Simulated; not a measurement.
# Pd3PtSe8: what a guessed cell relaxes into

The task: take a trial cell of Pd3PtSe8 to zero force and stress, then test the end with a random kick.

Method: DFT PBE, scalar-relativistic, plane waves, PAW.

## Step 1: The starting structure

Symmetry: P-1, No. 2, triclinic system. Conventional cell: a = 5.940 Å, b = 6.067 Å, c = 7.955 Å, α = 90.00°, β = 90.00°, γ = 90.00°. Pd (site symmetry -1) is surrounded by 4 Se at 2.52 to 2.53 Å. Pt (site symmetry -1) has 4 Se at 2.52 to 2.53 Å as nearest neighbours. Se (site symmetry 1) is surrounded by 1 Se at 2.46 Å and 1 Pt at 2.52 Å and 1 Pd at 2.53 Å. Se (site symmetry 1) is surrounded by 1 Se at 2.46 Å and 2 Pd at 2.52 to 2.53 Å. Se (site symmetry 1) is surrounded by 1 Se at 2.46 Å and 1 Pd at 2.52 Å and 1 Pt at 2.53 Å.

Structure file:

```cif
data_structure
_symmetry_space_group_name_H-M 'P-1'
_symmetry_Int_Tables_number 2
_cell_length_a 5.9403
_cell_length_b 6.0667
_cell_length_c 7.9552
_cell_angle_alpha 90.000
_cell_angle_beta 90.000
_cell_angle_gamma 90.000
_cell_volume 286.69
loop_
_atom_site_label
_atom_site_type_symbol
_atom_site_symmetry_multiplicity
_atom_site_Wyckoff_symbol
_atom_site_fract_x
_atom_site_fract_y
_atom_site_fract_z
_atom_site_occupancy
Pd1 Pd 1 a 0.00000 0.00000 0.00000 1
Pd2 Pd 1 f 0.50000 0.00000 0.50000 1
Pd3 Pd 1 e 0.50000 0.50000 0.00000 1
Pt1 Pt 1 g 0.00000 0.50000 0.50000 1
Se1 Se 2 i 0.11125 0.11799 0.40573 1
Se2 Se 2 i 0.38875 0.88201 0.90573 1
Se3 Se 2 i 0.61125 0.38201 0.59427 1
Se4 Se 2 i 0.88875 0.61799 0.09427 1
```

The start is an ordering of an alloy on its end members' structure types: elements ordered on the sites of the PdSe2 type, Pt/Pd on Pd (P-1, No. 2).

## Step 2: A first look at the guess

File input.yaml:

```yaml
crystal:
  lattice:
    - [5.94031542, 0.0, 0.0]
    - [0.0, 6.06665453, 0.0]
    - [0.0, 0.0, 7.95522784]
  atoms:
    - { symbol: Pd, position: [0.0, 0.0, 0.0] }
    - { symbol: Pd, position: [0.5, 0.0, 0.5] }
    - { symbol: Pd, position: [0.5, 0.5, 0.0] }
    - { symbol: Pt, position: [0.0, 0.5, 0.5] }
    - { symbol: Se, position: [0.11125, 0.11799, 0.40573001] }
    - { symbol: Se, position: [0.38875, 0.88201, 0.90573001] }
    - { symbol: Se, position: [0.61125, 0.38201, 0.59426999] }
    - { symbol: Se, position: [0.88875, 0.61799, 0.09426999] }
    - { symbol: Se, position: [0.88875, 0.88201, 0.59426999] }
    - { symbol: Se, position: [0.61125, 0.11799, 0.09426999] }
    - { symbol: Se, position: [0.38875, 0.61799, 0.40573001] }
    - { symbol: Se, position: [0.11125, 0.38201, 0.90573001] }
basis:
  ecutwfc: 420
kpoints:
  mp_grid: { grid: [4, 4, 2] }
hamiltonian:
  xc: pbe
scf:
  occupations: { method: gaussian, width: 0.1 }
  lower_state_search: "off"
output:
  forces: true
  stress: true
  eigenvalues: true
```

Command:

```bash
$ dft run input.yaml --threads 4 --pin off --max-ram 8192MiB --backend cpu --events-out ev --progress --plain --runs-dir out
```

The program printed (excerpt; [...] marks lines left out):

```text
[...]
SCF converged after 7 iterations
Free energy (F): -77197.344042 eV
[...]
E sigma→0 (E₀):  -77197.340525 eV
Entropy (-TS):   -0.007033 eV (-0.586 meV/atom)
Fermi energy:    9.916479 eV
[...]
--- Forces (eV/Å), atoms counted from 1 ---
  atom   1  Pd     0.00000000     0.00000000     0.00000000
  atom   2  Pd     0.00000000     0.00000000     0.00000000
  atom   3  Pd     0.00000000     0.00000000     0.00000000
  atom   4  Pt     0.00000000     0.00000000     0.00000000
  atom   5  Se    -0.00799170     0.29482003     0.40347324
  atom   6  Se    -0.03149281    -0.01892111     0.45731559
  atom   7  Se     0.30383273     0.01295433    -0.43877587
  atom   8  Se    -0.02407386     0.00858138    -0.45872968
[...]
--- Stress (GPa, compression-positive) ---
       -5.090661       0.000656       0.291295
        0.000657      -5.377730      -0.208980
        0.291294      -0.208980      -1.162269
  P = ⅓ Tr σ = -3.8769 GPa (-38.769 kbar)
--- Band table (eV; the first three rows and the last of 20) ---
[...]
```

Run time: 9.7 s. Hardware: 4 threads of Arm Neoverse V2, shared host; peak memory 1.2 GiB.

Read-out: pressure -3.9 GPa, largest force 0.53 eV/Å, gap on this mesh 0.11 eV. A guess like this is first relaxed loosely on the coarse mesh.

## Step 3: Rough relaxation on the coarse mesh

input.yaml: that of step 2 with these lines changed.

```diff
@@ -31 +31,6 @@
   eigenvalues: true
+relax:
+  adjacent_minimum: "off"
+  f_tol: 0.04
+  max_steps: 70
+  cell: { stress_tol: 0.4 }
```

Command:

```bash
$ dft run input.yaml --threads 4 --pin off --max-ram 8192MiB --backend cpu --events-out ev --progress --plain --runs-dir out
```

The program printed:

```text
Warning: RAYON_NUM_THREADS=4 ignored (pool sized by the plan → 4); use --threads N
Engine: dft, aarch64-unknown-linux-gnu
Pseudopotentials: kind: paw
Pseudopotential: Pd, paw, valence charge 18, recommended cutoff 420 eV (normal), Pd.paw
Pseudopotential: Pt, paw, valence charge 18, recommended cutoff 420 eV (normal), Pt.paw
Pseudopotential: Se, paw, valence charge 16, recommended cutoff 420 eV (normal), Se.paw
Functional definition: PBE
  parameter kappa = 0.804
  parameter beta = 0.06672455060314922
  exchange = pbe_x(kappa = kappa, mu = beta*pi^2/3)
  correlation = pbe_c(beta = beta)
Crystal: 12 atoms, lattice volume = 286.689 Å³
Basis set: ecut = 420 eV, 5585 PW (Γ), exchange–correlation on 80×90×108 points (8 copies of the dense FFT grid, shifted against one another)
Bands: 120, of which v1, the nominal top of the filled ones, is band 100 counted from 1 (99 counted from 0)
Symmetry: 2 space group operations
Space group: P-1 (ITA 2), of the structure as read, at distance tolerance 6.6e-5 Å
k-points: 20 of 32
Non-local potential: Pd, projectors of the file, l = 0: 2, l = 1: 2, l = 2: 2, l = 3: 1
Non-local potential: Pt, projectors of the file, l = 0: 3, l = 1: 2, l = 2: 2, l = 3: 1
Non-local potential: Se, projectors of the file, l = 0: 2, l = 1: 2, l = 2: 3, l = 3: 1
PAW form: soft (Blöchl's): semilocal exchange-correlation on the pseudo side does not see the compensation charge
PAW one-centre angular grid: Pd, 590 points (default); XC on 64 Gauss nodes
PAW one-centre angular grid: Pt, 590 points (default); XC on 64 Gauss nodes
PAW one-centre angular grid: Se, 590 points (default); XC on 64 Gauss nodes
Initial density: superposition of atomic densities (neutral atoms: chi_scale 0, normalization atom), corrected by the library's trained network
Initial wavefunctions: pseudopotential atomic-orbital guess
Functional: x = pbe(κ = 0.804, μ = 0.2195149727645171), c = pbe(β = 0.06672455060314922)
SCF iter   1: F=—  HF=-77197.346328 eV  |F-HF|=—  |Δ(HF+E_count)|=         —  Δρ=4.14e-3  dr2=3.27e-2  ethr=1.77e-3  ⟨swp⟩=5.0  Hψ=8155  notcnv=0  defer=81
preconditioner: auto → LDOS  [insulator: Δε(μ)=0.136 eV  Ē_g=9.053 eV  σ=0.100 eV  W_gap=0.66  n_scr=82 (ndim 8)  ℏωp=20.6 eV  f_vac=0.084  D(μ)=1.12/eV (n_scr^D=2)  ε∞_Penn≈6.2  β→1.0]
SCF iter   2: F=—  HF=-77197.352389 eV  |F-HF|=—  |Δ(HF+E_count)|=   6.06e-3  Δρ=3.33e-3  dr2=4.04e-2  ethr=1.63e-5  ⟨swp⟩=2.0  Hψ=4899  notcnv=0  defer=112
SCF iter   3: F=—  HF=-77197.344843 eV  |F-HF|=—  |Δ(HF+E_count)|=   7.55e-3  Δρ=1.11e-3  dr2=4.28e-3  ethr=1.63e-5  ⟨swp⟩=2.0  Hψ=4023  notcnv=0  defer=112
SCF iter   4: F=—  HF=-77197.344142 eV  |F-HF|=—  |Δ(HF+E_count)|=   7.01e-4  Δρ=1.47e-4  dr2=8.74e-5  ethr=2.14e-6  ⟨swp⟩=2.0  Hψ=3895  notcnv=0  defer=112
SCF iter   5: F=—  HF=-77197.344043 eV  |F-HF|=—  |Δ(HF+E_count)|=   9.91e-5  Δρ=5.24e-5  dr2=9.60e-6  ethr=4.37e-8  ⟨swp⟩=2.0  Hψ=3961  notcnv=0  defer=112
SCF iter   6: F=—  HF=-77197.344042 eV  |F-HF|=—  |Δ(HF+E_count)|=   8.77e-7  Δρ=1.56e-5  dr2=9.05e-7  ethr=4.80e-9  ⟨swp⟩=2.0  Hψ=2880  notcnv=0  defer=112
SCF iter   7: F=-77197.344042 eV  HF=-77197.344042 eV  |F-HF|=4.24e-8  |Δ(HF+E_count)|=   4.66e-8  Δρ=4.63e-6  dr2=7.54e-8  ethr=5.00e-11  ⟨swp⟩=8.7  Hψ=11156  notcnv=0
SCF 1 converged in 7 iterations: F = -77197.344042 eV  dr2 = 7.54e-8
relax step   1: F+E_penalty+E_count = -77197.34404184 eV  Δ(F+E_penalty+E_count) = +0.000e0 eV  max|allowed force component| = 4.587e-1 eV/Å  Δτ_max = 0.0000 Å  P = -3.877 GPa  Ω = 286.689 Å³  (7 SCF iters, dr2 threshold 1.00e-7 eV, accepted)
[... 15 lines left out ...]
relax step   2: F+E_penalty+E_count = -77197.58177744 eV  Δ(F+E_penalty+E_count) = -2.377e-1 eV  max|allowed force component| = 2.554e-1 eV/Å  Δτ_max = 0.0477 Å  P = +1.985 GPa  Ω = 274.494 Å³  energy of the carried Pulay correction = +2.036e-3 eV  (8 SCF iters, dr2 threshold 1.20e-6 eV, accepted)
[... 13 lines left out ...]
relax step   3: F+E_penalty+E_count = -77197.66123719 eV  Δ(F+E_penalty+E_count) = -7.946e-2 eV  max|allowed force component| = 7.065e-2 eV/Å  Δτ_max = 0.0407 Å  P = +0.287 GPa  Ω = 287.519 Å³  energy of the carried Pulay correction = -1.353e-4 eV  (8 SCF iters, dr2 threshold 1.20e-6 eV, accepted)
[... 12 lines left out ...]
relax step   4: F+E_penalty+E_count = -77197.68280132 eV  Δ(F+E_penalty+E_count) = -2.156e-2 eV  max|allowed force component| = 6.857e-2 eV/Å  Δτ_max = 0.0171 Å  P = +0.191 GPa  Ω = 294.778 Å³  energy of the carried Pulay correction = -1.303e-3 eV  (7 SCF iters, dr2 threshold 1.20e-6 eV, accepted)
[... 13 lines left out ...]
relax step   5: F+E_penalty+E_count = -77197.68954932 eV  Δ(F+E_penalty+E_count) = -6.748e-3 eV  max|allowed force component| = 2.278e-2 eV/Å  Δτ_max = 0.0083 Å  P = +0.011 GPa  Ω = 299.860 Å³  energy of the carried Pulay correction = -2.104e-3 eV  (8 SCF iters, dr2 threshold 2.94e-7 eV, accepted)
[... 13 lines left out ...]
relax step   6: F+E_penalty+E_count = -77197.69552143 eV  Δ(F+E_penalty+E_count) = -5.972e-3 eV  max|allowed force component| = 2.274e-2 eV/Å  Δτ_max = 0.0000 Å  P = +0.065 GPa  Ω = 299.860 Å³  stress off target by 1.76e-1 GPa  SCF on the basis re-selected at this cell (its energy is not comparable with the rows above)  (8 SCF iters)
basis re-selected at this cell: Δ(F+E_penalty+E_count) = -5.972e-3 eV, ΔP = +0.053 GPa vs the last step (what re-selecting the basis moved, of the pressure what is left beyond the Pulay correction that the steps carried, after the strain that the cell walked since its last selection, with what the two solves' SCF thresholds leave and, on support functions, any second-order correction that the steps lacked; it is no measure of the basis error at this ecutwfc). The dense FFT grid was sized anew with the basis: this SCF ran on 40×40×60 points, the steps before it on 40×45×54, so part of this shift can come from that change (see relax.cell in the input reference). This SCF's stress stands 1.76e-1 GPa from its target on what of the cell is left free (relax.cell.stress_tol is 4.00e-1 GPa) and its largest allowed force component is 2.27e-2 eV/Å (relax.f_tol is 4.00e-2 eV/Å): within both
SCF converged after 8 iterations
Free energy (F): -77197.695521 eV
Harris-Foulkes:  -77197.695521 eV  (|F-HF|=1.22e-9)
Internal energy: -77197.695521 eV  (E = F + TS)
E sigma→0 (E₀):  -77197.695521 eV
Entropy (-TS):   -0.000000 eV (-0.000 meV/atom)
Fermi energy:    9.140609 eV
--- Per-component energies (eV) ---
  E_band       = -4443.747886
  E_kinetic    = 3119.620992
  E_local      = -32157.816154  (includes V_loc(G=0)·N_el)
  E_nonlocal   = -3903.854201
  E_hartree    = 14877.931132
  E_xc         = -1596.500415
  E_vxc        = -1716.319841  (∫ρ·V_xc dr)
  E_paw        = -36003.788643  (= ΣΔE_a)
  E_vpaw       = 458.755649  (= ΣTr[D̂ρ^β])
  E_aug_tail   = -0.003824  (compensation charges beyond the density's cutoff)
  E_ewald      = -21533.284408
  E_smearing   = -0.000000  (= −TS)
  E_closure    = 0.000000  (closes the sum)
  Σ components = -77197.695521   (vs F -77197.695521, Δ=0.00e0)
--- Forces (eV/Å), atoms counted from 1 ---
  atom   1  Pd     0.00000000     0.00000000     0.00000000
  atom   2  Pd     0.00000000     0.00000000     0.00000000
  atom   3  Pd     0.00000000     0.00000000     0.00000000
  atom   4  Pt     0.00000000     0.00000000     0.00000000
  atom   5  Se    -0.01705770     0.00199325    -0.00539937
  atom   6  Se     0.01781182     0.00891019    -0.01448233
  atom   7  Se    -0.00251403     0.02273567     0.00243442
  atom   8  Se     0.01918032    -0.01433537     0.01517324
  atom   9  Se     0.01705770    -0.00199325     0.00539937
  atom  10  Se    -0.01781182    -0.00891019     0.01448233
  atom  11  Se     0.00251403    -0.02273567    -0.00243442
  atom  12  Se    -0.01918032     0.01433537    -0.01517324
  max |Σ_I F_I| component: 1.73e-18 eV/Å
--- Stress (GPa, compression-positive) ---
        0.044943      -0.006850       0.016470
       -0.006850      -0.024689      -0.011079
        0.016470      -0.011078       0.173607
  P = ⅓ Tr σ = 0.0646 GPa (0.646 kbar)
--- Band table (eV; the first three rows and the last of 20) ---
  k-point 0: bands = ["-89.1903", "-75.4982", "-75.4913", "-75.4872", "-43.7377", "-43.6793", "-42.8962", "-41.5120", "-41.5041", "-41.5003", "-41.4661", "-41.4599", "-41.4557", "-40.7485", "-40.7379", "-40.7345", "-39.6119", "-39.6031", "-39.5638", "-39.5551", "-39.5521", "-39.5469", "-39.5428", "-39.5378", "-39.5039", "-39.5034", "-39.4947", "-39.4927", "-39.4877", "-39.4788", "-39.4500", "-39.4397", "-39.4382", "-39.4318", "-39.4276", "-39.4202", "-39.3966", "-39.3906", "-39.3863", "-39.3850", "-39.3831", "-39.3823", "-39.3798", "-39.3783", "-39.3773", "-39.3747", "-39.3703", "-39.3693", "-39.2753", "-39.2691", "-39.2685", "-39.2655", "-39.2643", "-39.2592", "-39.2588", "-39.2546", "-6.3377", "-6.1035", "-5.3853", "-5.2691", "-3.4499", "-3.2042", "-3.0836", "-2.8835", "2.5326", "2.8374", "3.3907", "3.6074", "3.8430", "4.0232", "4.1106", "4.1311", "4.3781", "4.5087", "4.6657", "4.7137", "5.1721", "5.3563", "5.5920", "5.7442", "5.8347", "5.9861", "6.0468", "6.0989", "6.1361", "6.2214", "6.4682", "6.5044", "6.5616", "6.5755", "6.5939", "6.6447", "6.9991", "7.2109", "7.3864", "7.4120", "7.8071", "7.9235", "8.0157", "8.7811", "10.1772", "10.2499", "10.3792", "10.4781", "10.5112", "10.7136", "11.3034", "11.9489", "12.8277", "13.1975", "13.4055", "13.7044", "14.1916", "14.5342", "14.7588", "15.8928", "16.3890", "16.7590", "16.8066", "16.9277"]
[... 3 lines left out ...]
--- Relaxed structure (5 steps of the walk, 5 accepted, 1 SCFs on fresh bases) ---
  F+E_penalty+E_count = -77197.69552143 eV   max|allowed force component| = 2.274e-2 eV/Å   (the final SCF, on the basis selected at the relaxed cell)
  cell:  # Å, volume = 299.8604 Å³
    - [5.778545146778806, 0.0023537403597221544, 0.01660635754386685]
    - [0.0024037999005366347, 5.93360028081514, -0.011937336411247454]
    - [0.02223911501553963, -0.015653475978333223, 8.745551247680023]
  atoms:
    - { symbol: Pd, position: [4.7295280521365474e-39, 4.4678750336122425e-20, -1.1754943508222875e-38] }
    - { symbol: Pd, position: [0.5, -2.168404344971009e-19, 0.4999999999999999] }
    - { symbol: Pd, position: [0.5, 0.49999999999999994, -5.421010862427522e-20] }
    - { symbol: Pt, position: [2.168404344971009e-19, 0.5, 0.5] }
    - { symbol: Se, position: [0.11216707199816683, 0.12130614636723655, 0.4155488397700781] }
    - { symbol: Se, position: [0.3886754003133088, 0.8794354867052598, 0.9163246346511604] }
    - { symbol: Se, position: [0.6134742783561458, 0.38001653247386097, 0.5837090158143703] }
    - { symbol: Se, position: [0.887242466989894, 0.620680725319562, 0.08350553008178525] }
    - { symbol: Se, position: [0.8878329280018333, 0.8786938536327634, 0.584451160229922] }
    - { symbol: Se, position: [0.6113245996866912, 0.12056451329474015, 0.08367536534883932] }
    - { symbol: Se, position: [0.38652572164385424, 0.619983467526139, 0.4162909841856298] }
    - { symbol: Se, position: [0.11275753301010594, 0.3793192746804379, 0.9164944699182147] }
```

Run time: 83 s. Hardware: 4 threads of Arm Neoverse V2, shared host; peak memory 1.3 GiB.

Step by step:

| step | E - E(step 1) (eV/cell) | largest force component (eV/Å) | pressure (GPa) | volume (Å³) |
| --- | --- | --- | --- | --- |
| 1 | 0.0000 | 0.4587 | -3.88 | 286.69 |
| 2 | -0.2377 | 0.2554 | 1.99 | 274.49 |
| 3 | -0.3172 | 0.0706 | 0.29 | 287.52 |
| 4 | -0.3388 | 0.0686 | 0.19 | 294.78 |
| 5 | -0.3455 | 0.0228 | 0.01 | 299.86 |
| 6 | -0.3515 | 0.0227 | 0.06 | 299.86 |

Step 1 is the start. Step 6 repeats the geometry before it on a plane-wave basis chosen anew for that cell, so its energy need not be comparable with the rows above.

|  | before | after | change |
| --- | --- | --- | --- |
| a (Å) | 5.940 | 5.779 | -2.7 % |
| b (Å) | 6.067 | 5.934 | -2.2 % |
| c (Å) | 7.955 | 8.746 | +9.9 % |
| α (°) | 90.00 | 90.22 | +0.2 % |
| β (°) | 90.00 | 89.69 | -0.3 % |
| γ (°) | 90.00 | 89.95 | -0.1 % |
| volume (Å³/atom) | 23.89 | 24.99 | +4.6 % |
| shortest distance (Å) | 2.459 | 2.417 | -1.7 % |
| space group (0.01 Å) | P-1 | P-1 | same |

The run keeps the 2 symmetry operations of the start, so it could not have lowered the symmetry.

[end of part 1 of 4]
